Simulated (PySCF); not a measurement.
# C₄H₅BO₂: core binding energies at several levels of theory, part 2 of 4

PySCF 2.14.0. Atoms count from 0. The steps go on from the part before.

**4. Core-electron binding energies: PBE0, X2C**

The job: settings as JSON, then the geometry in Å.

```
{"job": {"kind": "xps", "xc": "PBE0"}, "charge": 0, "multiplicity": 1}
C      2.967082     0.279396    -0.520717
C      1.962695     0.945944     0.068374
C      0.638976     0.447792     0.202431
C     -0.507804     0.050018     0.333082
B     -1.950734    -0.452454     0.492717
O     -2.944526     0.479763     0.512311
O     -2.148961    -1.796029     0.605586
H      3.961757     0.723547    -0.602281
H      2.817726    -0.719530    -0.938058
H      2.144490     1.948435     0.475004
H     -3.833595     0.127698     0.612140
H     -3.066527    -2.065791     0.703639
```

Method: delta-SCF UKS PBE0, pcX-2 on the ionised atom, pcseg-1 elsewhere, spin-free X2C.

Output:

```text
ground state, core basis on atom 0 (C), 154 functions
  cycle   1  E = -330.37052272  |g| = 8.10e-01
  cycle   2  E = -330.27097906  |g| = 1.09e+00
  cycle   3  E = -330.49421158  |g| = 1.53e-01
  cycle   4  E = -330.49877926  |g| = 8.34e-02
  cycle   5  E = -330.50046354  |g| = 1.68e-02
  cycle   6  E = -330.50053507  |g| = 2.52e-03
  cycle   7  E = -330.50053729  |g| = 9.67e-04
  cycle   8  E = -330.50053725  |g| = 3.76e-04
  E(ground) = -330.50046351 Eh
hole in C 1s of atom 0
  cycle   1  E = -319.26520120  |g| = 1.51e+00
  cycle   2  E = -318.44784924  |g| = 1.84e+00
  cycle   3  E = -319.68896114  |g| = 5.28e-01
  cycle   4  E = -319.73984796  |g| = 4.31e-01
  cycle   5  E = -319.84088823  |g| = 1.20e-01
  cycle   6  E = -319.84791935  |g| = 2.50e-02
  cycle   7  E = -319.84830242  |g| = 7.20e-03
  cycle   8  E = -319.84834967  |g| = 3.73e-03
  cycle   9  E = -319.84837770  |g| = 2.19e-03
  cycle  10  E = -319.84839641  |g| = 1.87e-03
  cycle  11  E = -319.84840207  |g| = 5.74e-04
  cycle  12  E = -319.84840284  |g| = 3.59e-04
  E(ion) = -319.84833689 Eh   <S^2> = 0.7877   hole on atom = 1.000   binding energy = 289.859 eV
ground state, core basis on atom 1 (C), 154 functions
  cycle   1  E = -330.50166875  |g| = 6.03e-02
  cycle   2  E = -330.50144132  |g| = 3.59e-02
  cycle   3  E = -330.50140145  |g| = 3.80e-02
  cycle   4  E = -330.50176019  |g| = 7.18e-03
  cycle   5  E = -330.50177149  |g| = 6.49e-04
  cycle   6  E = -330.50177261  |g| = 1.06e-04
  E(ground) = -330.50183460 Eh
hole in C 1s of atom 1
  cycle   1  E = -319.25145774  |g| = 1.52e+00
  cycle   2  E = -318.05927003  |g| = 1.94e+00
  cycle   3  E = -319.48844711  |g| = 7.64e-01
  cycle   4  E = -319.73907581  |g| = 3.94e-01
  cycle   5  E = -319.80650225  |g| = 1.26e-01
  cycle   6  E = -319.81286152  |g| = 5.13e-02
  cycle   7  E = -319.81423847  |g| = 1.14e-02
  cycle   8  E = -319.81454302  |g| = 6.84e-03
  cycle   9  E = -319.81479545  |g| = 4.78e-03
  cycle  10  E = -319.81498868  |g| = 2.64e-03
  cycle  11  E = -319.81502776  |g| = 1.91e-03
  cycle  12  E = -319.81503694  |g| = 9.76e-04
  cycle  13  E = -319.81503994  |g| = 4.55e-04
  E(ion) = -319.81508490 Eh   <S^2> = 0.8048   hole on atom = 1.000   binding energy = 290.801 eV
ground state, core basis on atom 2 (C), 154 functions
  cycle   1  E = -330.50416934  |g| = 6.07e-02
  cycle   2  E = -330.50409741  |g| = 2.62e-02
  cycle   3  E = -330.50400851  |g| = 3.22e-02
  cycle   4  E = -330.50424151  |g| = 8.71e-03
  cycle   5  E = -330.50426210  |g| = 3.02e-04
  cycle   6  E = -330.50426149  |g| = 1.11e-04
  E(ground) = -330.50440562 Eh
hole in C 1s of atom 2
  cycle   1  E = -319.27844719  |g| = 1.52e+00
  cycle   2  E = -318.48908453  |g| = 1.88e+00
  cycle   3  E = -319.66557705  |g| = 6.44e-01
  cycle   4  E = -319.80321822  |g| = 2.83e-01
  cycle   5  E = -319.84248562  |g| = 8.72e-02
  cycle   6  E = -319.84667206  |g| = 2.76e-02
  cycle   7  E = -319.84713263  |g| = 1.04e-02
  cycle   8  E = -319.84727791  |g| = 5.52e-03
  cycle   9  E = -319.84740545  |g| = 3.87e-03
  cycle  10  E = -319.84747471  |g| = 2.50e-03
  cycle  11  E = -319.84748974  |g| = 8.40e-04
  cycle  12  E = -319.84749281  |g| = 6.32e-04
  cycle  13  E = -319.84749420  |g| = 4.36e-04
  E(ion) = -319.84759621 Eh   <S^2> = 0.8139   hole on atom = 1.000   binding energy = 289.987 eV
ground state, core basis on atom 3 (C), 154 functions
  cycle   1  E = -330.50346218  |g| = 6.20e-02
  cycle   2  E = -330.50280706  |g| = 5.61e-02
  cycle   3  E = -330.50307097  |g| = 4.59e-02
  cycle   4  E = -330.50361043  |g| = 5.05e-04
  cycle   5  E = -330.50360993  |g| = 2.02e-04
  E(ground) = -330.50364823 Eh
hole in C 1s of atom 3
  cycle   1  E = -319.30089863  |g| = 1.52e+00
  cycle   2  E = -318.33747568  |g| = 1.92e+00
  cycle   3  E = -319.70806809  |g| = 5.75e-01
  cycle   4  E = -319.84096470  |g| = 2.64e-01
  cycle   5  E = -319.87466163  |g| = 6.79e-02
  cycle   6  E = -319.87694454  |g| = 3.00e-02
  cycle   7  E = -319.87742239  |g| = 9.20e-03
  cycle   8  E = -319.87752150  |g| = 5.58e-03
  cycle   9  E = -319.87759352  |g| = 2.93e-03
  cycle  10  E = -319.87764029  |g| = 1.29e-03
  cycle  11  E = -319.87764252  |g| = 6.88e-04
  cycle  12  E = -319.87764301  |g| = 2.92e-04
  E(ion) = -319.87764939 Eh   <S^2> = 0.8015   hole on atom = 1.000   binding energy = 289.148 eV
ground state, core basis on atom 4 (B), 154 functions
  cycle   1  E = -330.49963213  |g| = 4.96e-02
  cycle   2  E = -330.49963197  |g| = 2.37e-02
  cycle   3  E = -330.49965614  |g| = 2.07e-02
  cycle   4  E = -330.49974055  |g| = 9.10e-03
  cycle   5  E = -330.49976233  |g| = 1.12e-03
  cycle   6  E = -330.49976273  |g| = 1.50e-04
  E(ground) = -330.49977929 Eh
hole in B 1s of atom 4
  cycle   1  E = -322.85161613  |g| = 1.18e+00
  cycle   2  E = -321.14318295  |g| = 1.87e+00
  cycle   3  E = -322.91450165  |g| = 7.24e-01
  cycle   4  E = -323.18658303  |g| = 3.74e-01
  cycle   5  E = -323.24613206  |g| = 1.13e-01
  cycle   6  E = -323.25165712  |g| = 5.12e-02
  cycle   7  E = -323.25275838  |g| = 1.55e-02
  cycle   8  E = -323.25290924  |g| = 4.87e-03
  cycle   9  E = -323.25292977  |g| = 2.81e-03
  cycle  10  E = -323.25293846  |g| = 1.23e-03
  cycle  11  E = -323.25294271  |g| = 7.45e-04
  cycle  12  E = -323.25294437  |g| = 5.71e-04
  cycle  13  E = -323.25294626  |g| = 2.43e-04
  E(ion) = -323.25293530 Eh   <S^2> = 0.7763   hole on atom = 1.000   binding energy = 197.197 eV
ground state, core basis on atom 5 (O), 154 functions
  cycle   1  E = -330.52831888  |g| = 9.09e-02
  cycle   2  E = -330.52815742  |g| = 3.78e-02
  cycle   3  E = -330.52798717  |g| = 4.72e-02
  cycle   4  E = -330.52840967  |g| = 7.58e-03
  cycle   5  E = -330.52842297  |g| = 7.67e-04
  cycle   6  E = -330.52842296  |g| = 1.68e-04
  E(ground) = -330.52838887 Eh
hole in O 1s of atom 5
  cycle   1  E = -309.93316510  |g| = 2.23e+00
  cycle   2  E = -307.95748502  |g| = 2.44e+00
  cycle   3  E = -310.30375306  |g| = 8.54e-01
  cycle   4  E = -310.56292098  |g| = 5.98e-01
  cycle   5  E = -310.71977400  |g| = 1.83e-01
  cycle   6  E = -310.73623057  |g| = 7.57e-02
  cycle   7  E = -310.73856844  |g| = 2.67e-02
  cycle   8  E = -310.73892606  |g| = 6.18e-03
  cycle   9  E = -310.73894395  |g| = 2.14e-03
  cycle  10  E = -310.73894580  |g| = 7.41e-04
  cycle  11  E = -310.73894620  |g| = 4.09e-04
  E(ion) = -310.73890319 Eh   <S^2> = 0.7576   hole on atom = 1.000   binding energy = 538.499 eV
```

Wall time 49 s (1 thread of Arm Neoverse V1, shared host); peak memory 0.64 GiB.

The holes in one table. −ε is the ground-state orbital energy:

```csv
hole,stands for,environment,ΔSCF (eV),−ε (eV),⟨S²⟩
C1s on C0,C0,terminal =CH2 carbon,289.86,278.8,0.788
C1s on C1,C1,alkene CH,290.80,279.2,0.805
C1s on C2,C2,alkyne carbon,289.99,278.5,0.814
C1s on C3,C3,alkyne carbon,289.15,277.9,0.801
B1s on B4,B4,"boron bonded to C, 2 O",197.20,186.0,0.776
O1s on O5,"O5, O6","oxygen bonded to B, H",538.50,523.6,0.758
```

Each hole run stands for the others of its class of like atoms.

**5. Core holes by ΔSCF: PBE, X2C**

Same as in step 4 but for these lines:

```diff
@@ -1,2 +1,2 @@
-{"job": {"kind": "xps", "xc": "PBE0"}, "charge": 0, "multiplicity": 1}
+{"job": {"kind": "xps", "xc": "PBE"}, "charge": 0, "multiplicity": 1}
 C      2.967082     0.279396    -0.520717
```

Level: delta-SCF UKS PBE, pcX-2 on the ionised atom, pcseg-1 elsewhere, spin-free X2C.

Output:

```text
ground state, core basis on atom 0 (C), 154 functions
  cycle   1  E = -330.29975419  |g| = 9.70e-01
  cycle   2  E = -329.87378624  |g| = 1.73e+00
  cycle   3  E = -330.45683451  |g| = 3.49e-01
  cycle   4  E = -330.48537946  |g| = 1.62e-01
  cycle   5  E = -330.49173922  |g| = 4.39e-02
  cycle   6  E = -330.49225111  |g| = 7.56e-03
  cycle   7  E = -330.49226230  |g| = 5.61e-03
  cycle   8  E = -330.49226938  |g| = 1.43e-03
  cycle   9  E = -330.49227215  |g| = 3.54e-04
  E(ground) = -330.49214910 Eh
hole in C 1s of atom 0
  cycle   1  E = -319.27294747  |g| = 1.52e+00
  cycle   2  E = -316.56792243  |g| = 2.42e+00
  cycle   3  E = -319.05322461  |g| = 1.18e+00
  cycle   4  E = -319.63332615  |g| = 6.76e-01
  cycle   5  E = -319.78766536  |g| = 3.78e-01
  cycle   6  E = -319.83344972  |g| = 1.99e-01
  cycle   7  E = -319.85488636  |g| = 5.12e-02
  cycle   8  E = -319.85652397  |g| = 1.09e-02
  cycle   9  E = -319.85656296  |g| = 6.73e-03
  cycle  10  E = -319.85658014  |g| = 2.54e-03
  cycle  11  E = -319.85658331  |g| = 7.94e-04
  cycle  12  E = -319.85658458  |g| = 4.80e-04
  E(ion) = -319.85647422 Eh   <S^2> = 0.7729   hole on atom = 1.000   binding energy = 289.411 eV
ground state, core basis on atom 1 (C), 154 functions
  cycle   1  E = -330.49294535  |g| = 7.46e-02
  cycle   2  E = -330.49209220  |g| = 6.08e-02
  cycle   3  E = -330.49146791  |g| = 7.77e-02
  cycle   4  E = -330.49300570  |g| = 1.69e-02
  cycle   5  E = -330.49307902  |g| = 3.88e-03
  cycle   6  E = -330.49308402  |g| = 3.83e-04
  E(ground) = -330.49315013 Eh
hole in C 1s of atom 1
  cycle   1  E = -319.25781479  |g| = 1.53e+00
  cycle   2  E = -315.85796661  |g| = 2.62e+00
  cycle   3  E = -318.83592428  |g| = 1.26e+00
  cycle   4  E = -319.68871698  |g| = 5.32e-01
  cycle   5  E = -319.75679582  |g| = 3.76e-01
  cycle   6  E = -319.81278667  |g| = 1.41e-01
  cycle   7  E = -319.82219610  |g| = 2.49e-02
  cycle   8  E = -319.82238888  |g| = 1.63e-02
  cycle   9  E = -319.82254622  |g| = 7.68e-03
  cycle  10  E = -319.82258796  |g| = 1.59e-03
  cycle  11  E = -319.82259120  |g| = 8.78e-04
  cycle  12  E = -319.82259261  |g| = 8.33e-04
  cycle  13  E = -319.82259337  |g| = 3.94e-04
  E(ion) = -319.82264004 Eh   <S^2> = 0.7753   hole on atom = 1.000   binding energy = 290.359 eV
ground state, core basis on atom 2 (C), 154 functions
  cycle   1  E = -330.49538246  |g| = 7.53e-02
  cycle   2  E = -330.49472586  |g| = 5.54e-02
  cycle   3  E = -330.49338532  |g| = 8.98e-02
  cycle   4  E = -330.49540539  |g| = 1.93e-02
  cycle   5  E = -330.49551054  |g| = 1.41e-03
  cycle   6  E = -330.49550965  |g| = 6.54e-04
  cycle   7  E = -330.49550967  |g| = 2.28e-04
  E(ground) = -330.49567381 Eh
hole in C 1s of atom 2
  cycle   1  E = -319.28562257  |g| = 1.53e+00
  cycle   2  E = -315.46394601  |g| = 2.86e+00
  cycle   3  E = -319.43273482  |g| = 9.60e-01
  cycle   4  E = -319.66185122  |g| = 6.33e-01
  cycle   5  E = -319.71931597  |g| = 4.95e-01
  cycle   6  E = -319.85039994  |g| = 1.02e-01
  cycle   7  E = -319.85599969  |g| = 2.98e-02
  cycle   8  E = -319.85629354  |g| = 2.06e-02
  cycle   9  E = -319.85651263  |g| = 7.10e-03
  cycle  10  E = -319.85654347  |g| = 1.89e-03
  cycle  11  E = -319.85654858  |g| = 1.53e-03
  cycle  12  E = -319.85654956  |g| = 1.21e-03
  cycle  13  E = -319.85655060  |g| = 3.68e-04
  E(ion) = -319.85666429 Eh   <S^2> = 0.7814   hole on atom = 1.000   binding energy = 289.502 eV
ground state, core basis on atom 3 (C), 154 functions
  cycle   1  E = -330.49475058  |g| = 7.70e-02
  cycle   2  E = -330.49213288  |g| = 1.03e-01
  cycle   3  E = -330.49301548  |g| = 8.51e-02
  cycle   4  E = -330.49497127  |g| = 4.11e-03
  cycle   5  E = -330.49497433  |g| = 1.73e-03
  cycle   6  E = -330.49497603  |g| = 5.85e-04
  cycle   7  E = -330.49497626  |g| = 1.71e-04
  E(ground) = -330.49500457 Eh
hole in C 1s of atom 3
  cycle   1  E = -319.30607779  |g| = 1.53e+00
  cycle   2  E = -317.31392819  |g| = 2.40e+00
  cycle   3  E = -319.55706309  |g| = 7.60e-01
  cycle   4  E = -319.75355972  |g| = 4.65e-01
  cycle   5  E = -319.86708258  |g| = 1.76e-01
  cycle   6  E = -319.88097926  |g| = 7.41e-02
  cycle   7  E = -319.88344900  |g| = 3.06e-02
  cycle   8  E = -319.88385124  |g| = 1.60e-02
  cycle   9  E = -319.88397288  |g| = 2.71e-03
  cycle  10  E = -319.88397862  |g| = 1.74e-03
  cycle  11  E = -319.88398159  |g| = 6.90e-04
  cycle  12  E = -319.88398225  |g| = 5.76e-04
  cycle  13  E = -319.88398111  |g| = 1.67e-04
  E(ion) = -319.88396891 Eh   <S^2> = 0.7809   hole on atom = 1.000   binding energy = 288.741 eV
ground state, core basis on atom 4 (B), 154 functions
  cycle   1  E = -330.49104208  |g| = 5.96e-02
  cycle   2  E = -330.49090301  |g| = 3.39e-02
  cycle   3  E = -330.49066835  |g| = 4.45e-02
  cycle   4  E = -330.49103690  |g| = 2.18e-02
  cycle   5  E = -330.49116595  |g| = 3.23e-03
  cycle   6  E = -330.49116818  |g| = 4.65e-04
  E(ground) = -330.49118186 Eh
hole in B 1s of atom 4
  cycle   1  E = -322.86019081  |g| = 1.19e+00
  cycle   2  E = -320.21015783  |g| = 2.28e+00
  cycle   3  E = -322.68826664  |g| = 9.38e-01
  cycle   4  E = -323.09385615  |g| = 5.90e-01
  cycle   5  E = -323.22877573  |g| = 2.51e-01
  cycle   6  E = -323.26199215  |g| = 1.21e-01
  cycle   7  E = -323.26890201  |g| = 4.45e-02
  cycle   8  E = -323.26969789  |g| = 1.73e-02
  cycle   9  E = -323.26983511  |g| = 6.99e-03
  cycle  10  E = -323.26985910  |g| = 2.10e-03
  cycle  11  E = -323.26986138  |g| = 4.40e-04
  E(ion) = -323.26984045 Eh   <S^2> = 0.7729   hole on atom = 1.000   binding energy = 196.503 eV
ground state, core basis on atom 5 (O), 154 functions
  cycle   1  E = -330.51966082  |g| = 1.14e-01
  cycle   2  E = -330.51881553  |g| = 7.08e-02
  cycle   3  E = -330.51716943  |g| = 1.10e-01
  cycle   4  E = -330.51958210  |g| = 3.14e-02
  cycle   5  E = -330.51982886  |g| = 2.56e-03
  cycle   6  E = -330.51983022  |g| = 6.51e-04
  cycle   7  E = -330.51983089  |g| = 2.43e-04
  E(ground) = -330.51975596 Eh
hole in O 1s of atom 5
  cycle   1  E = -309.93462022  |g| = 2.24e+00
  cycle   2  E = -307.06467578  |g| = 2.88e+00
  cycle   3  E = -309.94209006  |g| = 1.13e+00
  cycle   4  E = -310.22498759  |g| = 9.87e-01
  cycle   5  E = -310.70832758  |g| = 2.56e-01
  cycle   6  E = -310.73207889  |g| = 1.58e-01
  cycle   7  E = -310.74179234  |g| = 6.70e-02
  cycle   8  E = -310.74397554  |g| = 9.50e-03
  cycle   9  E = -310.74399730  |g| = 5.97e-03
  cycle  10  E = -310.74401124  |g| = 2.52e-03
  cycle  11  E = -310.74401692  |g| = 7.87e-04
  cycle  12  E = -310.74401660  |g| = 2.42e-04
  E(ion) = -310.74392652 Eh   <S^2> = 0.7561   hole on atom = 1.000   binding energy = 538.128 eV
```

Wall time 25 s (1 thread of Arm Neoverse V1, shared host); peak memory 0.56 GiB.

The holes in one table. −ε is the ground-state orbital energy:

```csv
hole,stands for,environment,ΔSCF (eV),−ε (eV),⟨S²⟩
C1s on C0,C0,terminal =CH2 carbon,289.41,269.4,0.773
C1s on C1,C1,alkene CH,290.36,269.8,0.775
C1s on C2,C2,alkyne carbon,289.50,269.1,0.781
C1s on C3,C3,alkyne carbon,288.74,268.6,0.781
B1s on B4,B4,"boron bonded to C, 2 O",196.50,178.3,0.773
O1s on O5,"O5, O6","oxygen bonded to B, H",538.13,511.1,0.756
```

Each hole run stands for the others of its class of like atoms.

(Continued in part 3 of 4.)
